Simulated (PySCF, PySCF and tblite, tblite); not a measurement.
# C₅H₁₁AlS: conformers and averaged spectra, part 2 of 2

PySCF and tblite. Atoms count from 0.

## 3. Shieldings, conformer 1: PBE0/pcSseg-1

Job settings and geometry (Å):

```
{"job": {"xc": "PBE0", "basis": "pcSseg-1", "kind": "nmr", "pop": true}, "charge": 0, "multiplicity": 1}
C      3.202830    -0.476051    -0.921472
Al     1.282764    -0.204621    -0.527360
C      0.203869     1.398780     0.000796
C     -1.158301     1.025066     0.620765
C     -1.953072     0.035589    -0.239757
C     -1.608646    -1.427715     0.004383
S      0.012782    -2.011122    -0.659773
H      3.336873    -1.379756    -1.527513
H      3.645297     0.358589    -1.472904
H      3.805830    -0.611065    -0.018021
H      0.016110     2.044824    -0.870591
H      0.750995     2.036505     0.709579
H     -1.757740     1.932050     0.754158
H     -1.007666     0.588860     1.612696
H     -1.805993     0.270638    -1.298229
H     -3.018618     0.148407    -0.016405
H     -2.338085    -2.068326    -0.492280
H     -1.617987    -1.654334     1.070730
```

Output:

```text
coarse grid: 15504 points
cycle   1  E = -837.1627559851  dE =  4.573e-01  |g| = 5.161e-01  |ddm| = 3.739e+00
cycle   2  E = -837.1485538591  dE =  1.420e-02  |g| = 5.801e-01  |ddm| = 1.032e+00
cycle   3  E = -837.2386491757  dE = -9.010e-02  |g| = 3.390e-02  |ddm| = 5.390e-01
cycle   4  E = -837.2388368054  dE = -1.876e-04  |g| = 2.029e-02  |ddm| = 6.367e-02
cycle   5  E = -837.2389444587  dE = -1.077e-04  |g| = 5.109e-03  |ddm| = 2.822e-02
cycle   6  E = -837.2389507222  dE = -6.263e-06  |g| = 1.236e-03  |ddm| = 5.788e-03
final grid: 138768 points
cycle   7  E = -837.2833652260  dE = -3.497e-05  |g| = 9.470e-03  |ddm| = 2.780e-02
cycle   8  E = -837.2833495570  dE =  1.567e-05  |g| = 1.215e-02  |ddm| = 1.884e-02
cycle   9  E = -837.2833883190  dE = -3.876e-05  |g| = 6.693e-04  |ddm| = 1.155e-02
cycle  10  E = -837.2833884341  dE = -1.152e-07  |g| = 2.460e-04  |ddm| = 1.100e-03
cycle  11  E = -837.2833884489  dE = -1.481e-08  |g| = 4.764e-05  |ddm| = 2.362e-04
cycle  12  E = -837.2833884495  dE = -5.307e-10  |g| = 1.576e-05  |ddm| = 6.200e-05
converged SCF energy = -837.2833884495

GIAO shielding tensors (ppm)
atom      isotropic    diamagn.    paramagn.     s11        s22        s33       span
  0 C      194.424     251.006     -56.582    188.096    194.441    200.734     12.638
  1 Al     289.116     797.565    -508.449    224.506    290.934    351.907    127.401
  2 C      169.477     250.433     -80.956    154.193    172.539    181.699     27.506
  3 C      155.673     246.238     -90.566    144.980    154.446    167.592     22.612
  4 C      148.058     247.999     -99.941    136.697    147.911    159.567     22.870
  5 C      151.498     247.987     -96.489    138.698    152.854    162.941     24.242
  6 S      509.410    1058.798    -549.388    423.773    461.490    642.967    219.194
  7 H       31.490      28.687       2.803     26.521     29.821     38.127     11.605
  8 H       31.788      28.728       3.060     27.214     28.727     39.421     12.207
  9 H       31.680      29.043       2.637     27.258     28.588     39.195     11.937
 10 H       30.879      31.019      -0.140     26.976     29.211     36.451      9.475
 11 H       30.873      30.910      -0.037     26.001     28.927     37.691     11.690
 12 H       29.329      30.190      -0.861     23.396     28.302     36.290     12.894
 13 H       30.240      31.548      -1.308     27.162     28.940     34.619      7.457
 14 H       30.370      31.151      -0.781     27.848     29.259     34.003      6.155
 15 H       29.465      29.599      -0.135     24.042     28.157     36.196     12.153
 16 H       28.716      29.611      -0.894     22.042     27.911     36.196     14.154
 17 H       28.859      30.578      -1.719     23.896     27.593     35.088     11.192
```

Run time: 85 s. Hardware: 1 thread of Intel Xeon at 2.50GHz, shared host; peak memory 0.83 GiB.

Key values: HOMO -6.75 eV, LUMO -0.62 eV; dipole 2.16 D.

## 4. Shieldings, conformer 2: PBE0/pcSseg-1

Job settings and geometry (Å):

```
{"job": {"xc": "PBE0", "basis": "pcSseg-1", "kind": "nmr", "pop": false}, "charge": 0, "multiplicity": 1}
C      3.200628     0.474677    -0.642510
Al     1.287907     0.227804    -0.197047
C     -0.182873    -0.956348    -0.905696
C     -1.120088    -1.250971     0.288344
C     -1.984195    -0.054790     0.708081
C     -1.281493     1.297057     0.660461
S      0.375169     1.360047     1.482867
H      3.652601    -0.433976    -1.049619
H      3.362554     1.268892    -1.377686
H      3.769337     0.755106     0.251617
H      0.227423    -1.913675    -1.256672
H     -0.778973    -0.578143    -1.746403
H     -0.510992    -1.556441     1.147795
H     -1.788507    -2.085585     0.055233
H     -2.353244    -0.233857     1.720182
H     -2.851171     0.019978     0.044575
H     -1.880150     2.044887     1.179698
H     -1.152691     1.621657    -0.374877
```

Output:

```text
coarse grid: 15504 points
cycle   1  E = -837.1554920583  dE =  4.713e-01  |g| = 5.185e-01  |ddm| = 3.775e+00
cycle   2  E = -837.1393361000  dE =  1.616e-02  |g| = 5.882e-01  |ddm| = 1.071e+00
cycle   3  E = -837.2321046080  dE = -9.277e-02  |g| = 3.677e-02  |ddm| = 5.658e-01
cycle   4  E = -837.2323157886  dE = -2.112e-04  |g| = 2.304e-02  |ddm| = 7.668e-02
cycle   5  E = -837.2324541955  dE = -1.384e-04  |g| = 5.202e-03  |ddm| = 3.218e-02
cycle   6  E = -837.2324606170  dE = -6.422e-06  |g| = 1.387e-03  |ddm| = 5.830e-03
final grid: 138768 points
cycle   7  E = -837.2768589821  dE = -3.567e-05  |g| = 9.695e-03  |ddm| = 3.094e-02
cycle   8  E = -837.2768415027  dE =  1.748e-05  |g| = 1.262e-02  |ddm| = 2.086e-02
cycle   9  E = -837.2768833684  dE = -4.187e-05  |g| = 7.616e-04  |ddm| = 1.282e-02
cycle  10  E = -837.2768835179  dE = -1.495e-07  |g| = 2.547e-04  |ddm| = 1.282e-03
cycle  11  E = -837.2768835337  dE = -1.581e-08  |g| = 5.505e-05  |ddm| = 2.556e-04
cycle  12  E = -837.2768835345  dE = -7.358e-10  |g| = 1.561e-05  |ddm| = 7.540e-05
converged SCF energy = -837.2768835345

GIAO shielding tensors (ppm)
atom      isotropic    diamagn.    paramagn.     s11        s22        s33       span
  0 C      192.601     251.520     -58.918    185.016    191.867    200.922     15.906
  1 Al     278.955     797.027    -518.072    206.689    305.724    324.451    117.762
  2 C      176.591     250.582     -73.992    168.960    175.616    185.197     16.237
  3 C      163.607     247.380     -83.773    152.294    165.180    173.348     21.054
  4 C      158.018     246.185     -88.167    146.688    160.394    166.974     20.286
  5 C      159.804     250.908     -91.104    132.441    167.043    179.927     47.486
  6 S      611.554    1058.844    -447.290    517.061    612.126    705.477    188.416
  7 H       31.662      29.091       2.571     26.906     28.860     39.220     12.314
  8 H       31.581      28.864       2.717     27.217     28.569     38.956     11.740
  9 H       31.351      28.745       2.606     26.579     29.376     38.099     11.520
 10 H       31.021      31.132      -0.110     26.095     28.883     38.085     11.990
 11 H       31.344      31.517      -0.173     26.920     29.149     37.962     11.043
 12 H       29.781      31.239      -1.458     27.104     27.352     34.885      7.781
 13 H       29.644      29.864      -0.220     23.781     28.133     37.019     13.238
 14 H       30.006      29.632       0.374     24.868     28.115     37.034     12.166
 15 H       30.164      29.843       0.321     24.753     28.208     37.531     12.778
 16 H       28.784      30.087      -1.303     21.957     27.879     36.518     14.561
 17 H       28.855      32.260      -3.404     23.751     27.573     35.242     11.491
```

Wall time 81 s (1 thread of Intel Xeon at 2.50GHz, shared host); peak memory 0.86 GiB.

This run: HOMO -6.65 eV, LUMO -0.81 eV; dipole 2.20 D.

## 5. Averages: properties at PBE0/pcSseg-1

Job settings and geometry (Å):

```
{"job": {"study": "conf", "smiles": "[CH3][Al]1[CH2]CCC[S]1", "search": {"seed": 2767, "n_embed": 60, "ff_keep": 14, "window": 3.0, "nmax": 10, "temps": [250, 273.15, 298.15, 323.15, 373.15], "t_ref": 298.15, "order": 0.002}, "level": {"nmr": {"xc": "PBE0", "basis": "pcSseg-1"}}, "kind": "conf"}, "charge": 0, "multiplicity": 1}
C      3.202830    -0.476051    -0.921472
Al     1.282764    -0.204621    -0.527360
C      0.203869     1.398780     0.000796
C     -1.158301     1.025066     0.620765
C     -1.953072     0.035589    -0.239757
C     -1.608646    -1.427715     0.004383
S      0.012782    -2.011122    -0.659773
H      3.336873    -1.379756    -1.527513
H      3.645297     0.358589    -1.472904
H      3.805830    -0.611065    -0.018021
H      0.016110     2.044824    -0.870591
H      0.750995     2.036505     0.709579
H     -1.757740     1.932050     0.754158
H     -1.007666     0.588860     1.612696
H     -1.805993     0.270638    -1.298229
H     -3.018618     0.148407    -0.016405
H     -2.338085    -2.068326    -0.492280
H     -1.617987    -1.654334     1.070730
```

Output:

```text
conformer  sym    E(xTB)   E(DFT)   G(298.15 K)  weight  dipole/D
    1     C1      0.000    0.000    0.000   0.9991    2.156
    2     C1      2.645    3.886    4.145   0.0009    2.201

mean shielding (ppm) by class
class atoms           250 K   273.15 K   298.15 K   323.15 K   373.15 K
  0 C  0            194.423    194.423    194.422    194.421    194.417
  1 Al 1            289.113    289.111    289.106      289.1    289.079
  2 C  2            169.479     169.48    169.483    169.488    169.502
  3 C  3            155.675    155.677     155.68    155.685    155.701
  4 C  4            148.061    148.063    148.068    148.074    148.094
  5 C  5              151.5    151.502    151.505     151.51    151.527
  6 S  6            509.436     509.46    509.504    509.568    509.777
  7 H  7,8,9         31.653     31.653     31.652     31.652     31.652
  8 H  10,11         30.876     30.876     30.877     30.877     30.877
  9 H  12,13         29.785     29.785     29.784     29.784     29.784
 10 H  14,15         29.917     29.917     29.918     29.918     29.918
 11 H  16,17         28.788     28.788     28.788     28.788     28.788
```

The search (ETKDG and KDG, UFF, GFN2-xTB) embedded 60 structures, kept 6 distinct ones after the force field and 2 after xTB; 2 were carried on (window 3.0 kcal/mol at the search's own energies). Energies: PBE0/pcSseg-1 with D3(BJ).

The conformers at 298 K:

```
no.  group  mirror pair  ΔE xTB  ΔE DFT    ΔG  weight (%)  μ (D)     A, B, C (GHz)
  1     C1          yes    0.00    0.00  0.00        99.9   2.16  2.43, 1.45, 0.95
  2     C1          yes    2.65    3.89  4.14         0.1   2.20  2.56, 1.42, 1.01
```

Energies in kcal/mol. ΔG holds xTB vibrations and rotation, symmetry numbers and mirror pairs.

Weights (%) by temperature:

```
no.  250 K  273 K  298 K  323 K  373 K
  1  100.0  100.0   99.9   99.8   99.6
  2    0.0    0.0    0.1    0.2    0.4
```

Other ways of weighting, at the same temperature:

| scheme | 1 | 2 | mean μ (D) |
| --- | --- | --- | --- |
| DFT free energy | 100 | 0 | 2.16 |
| DFT energy, symmetry counted | 100 | 0 | 2.16 |
| DFT energy alone | 100 | 0 | 2.16 |
| xTB energy, symmetry counted | 99 | 1 | 2.16 |
| xTB free energy | 99 | 1 | 2.16 |
| lowest conformer only | 100 | 0 | 2.16 |
| equal weights | 50 | 50 | 2.18 |
| conformers found from three starts alone | 100 | 0 | 2.16 |

Shifts against references run at the same level (²⁷Al AlH4- 490.0, ¹³C TMS 186.9, ³³S CS2 504, ¹H TMS 31.72 ppm of shielding), by class of atoms, at 298 K:

| atoms | environment | no. 1 | no. 2 | average |
| --- | --- | --- | --- | --- |
| C4 | sp3 CH2 in a ring | 38.9 | 28.9 | 38.9 |
| C5 | sp3 CH2 bonded to S | 35.4 | 27.1 | 35.4 |
| C3 | sp3 CH2 in a ring | 31.3 | 23.3 | 31.2 |
| C2 | sp3 CH2 bonded to Al | 17.4 | 10.3 | 17.4 |
| C0 | methyl carbon bonded to Al | -7.5 | -5.7 | -7.5 |
| H16, H17 | hydrogen on an sp3 CH2 bonded to S | 2.93 | 2.90 | 2.93 |
| H12, H13 | hydrogen on an sp3 CH2 in a ring | 1.93 | 2.00 | 1.93 |
| H14, H15 | hydrogen on an sp3 CH2 in a ring | 1.80 | 1.63 | 1.80 |
| H10, H11 | hydrogen on an sp3 CH2 bonded to Al | 0.84 | 0.54 | 0.84 |
| H7, H8, H9 | hydrogen on a methyl carbon bonded to Al | 0.06 | 0.19 | 0.06 |
| Al1 | aluminium bonded to 2 C, S, in a 6-membered ring | 200.9 | 211.0 | 200.9 |
| S6 | sulfur bonded to C, Al, in a 6-membered ring | -6 | -108 | -6 |

Effective distances for nuclear Overhauser effects, ⟨r⁻⁶⟩^(−1/6) over all pairs of two classes (Å): H10···H12 2.54; H14···H16 2.55; H12···H14 2.57; H12···H16 2.92; H10···H14 3.12; H10···H16 4.65.

## 6. Outcome

The summary covers parts 1 to 2.

```
                           quantity                                                 value
                         conformers  2; the first in weight is no. 1 (C1), 100 % at 298 K
            root-mean-square dipole                                                2.16 D
averaged ¹³C shifts (PBE0/pcSseg-1)                      38.9, 35.4, 31.2, 17.4, -7.5 ppm
 averaged ¹H shifts (PBE0/pcSseg-1)                      2.93, 1.93, 1.80, 0.84, 0.06 ppm
```

In words: At 298 K conformer 1 holds 100 % of the ensemble (100 % at 250 K, 100 % at 373 K).
